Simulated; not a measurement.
# C₂H₆SeSi, SMILES C=C[SiH2][SeH]: an atomisation energy

Computed with an electronic-structure code through its Python package.

Run as a notebook:

```python
from collections import Counter

import dft as az
```

```python
def single_point(molecule, charge=0, unpaired=0):
    calc = molecule.calculation().basis(gaussian="cc-pVDZ").functional("r2scan0")
    if charge:
        calc = calc.charge(charge)
    if unpaired:
        calc = calc.spin("collinear", total=unpaired)
    report = calc.run().report
    if report["published_state_doubts"]:
        print("  doubts:", report["published_state_doubts"])
    return report["free_energy_ev"]

geometry_ang = [
    ("C", [-1.0328, 0.8605, -0.734]),
    ("C", [-0.8785, -0.3709, -0.4106]),
    ("Si", [0.425, -0.8383, 0.7656]),
    ("Se", [2.5671, -0.2497, -0.0763]),
    ("H", [-1.8695, 1.1531, -1.462]),
    ("H", [-0.4711, 1.7173, -0.3316]),
    ("H", [-1.4739, -1.1448, -0.8288]),
    ("H", [0.4589, -2.2763, 0.9915]),
    ("H", [0.2474, -0.1297, 2.1005]),
    ("H", [2.1106, 1.2276, -0.0114]),
]
geometry = az.Crystal.molecule()
for symbol, xyz in geometry_ang:
    geometry = geometry.atom(symbol, xyz)

unpaired = {"C": 2, "Si": 2, "Se": 2, "H": 1}
counts = Counter(site.symbol for site in geometry.cartesian_sites)
atom_energy = {s: single_point(az.Crystal.molecule().atom(s, (0, 0, 0)), 0, unpaired[s]) for s in counts}
whole = single_point(geometry, 0, 0)
for s, e in atom_energy.items():
    print(f"{s:2s} x{counts[s]}  {e:14.5f} eV")
print(f"C2H6SeSi: {whole:.5f} eV")
split = sum(counts[s] * e for s, e in atom_energy.items()) - whole
print(f"atomisation energy (no zero-point term): {23.060548 * split:.1f} kcal/mol, {split / sum(counts.values()):.3f} eV an atom")
```

    C  x2     -1029.34840 eV
    Si x1     -7873.29488 eV
    Se x1    -65346.64602 eV
    H  x6       -13.58463 eV
    C2H6SeSi: -75394.98110 eV
    atomisation energy (no zero-point term): 803.3 kcal/mol, 3.484 eV an atom

803.3 kcal/mol from the electronic energies, without the zero-point term.

Reading the output:
- Total energies depend on the basis set; only differences at equal settings carry meaning.
- The geometry is a force-field or estimated start, not a minimum of this method, and the basis set is short of its limit. All parts are taken at fixed geometry, without zero-point energy.
- For Al to Cl the sets with a tight d function, cc-pV(X+d)Z, are usual.
- The spin-orbit lowering of heavy atoms is left out.
- Hardware and time: 10 s on 1 thread of Arm Neoverse V2, with other jobs on the host, peak memory 0.31 GiB.
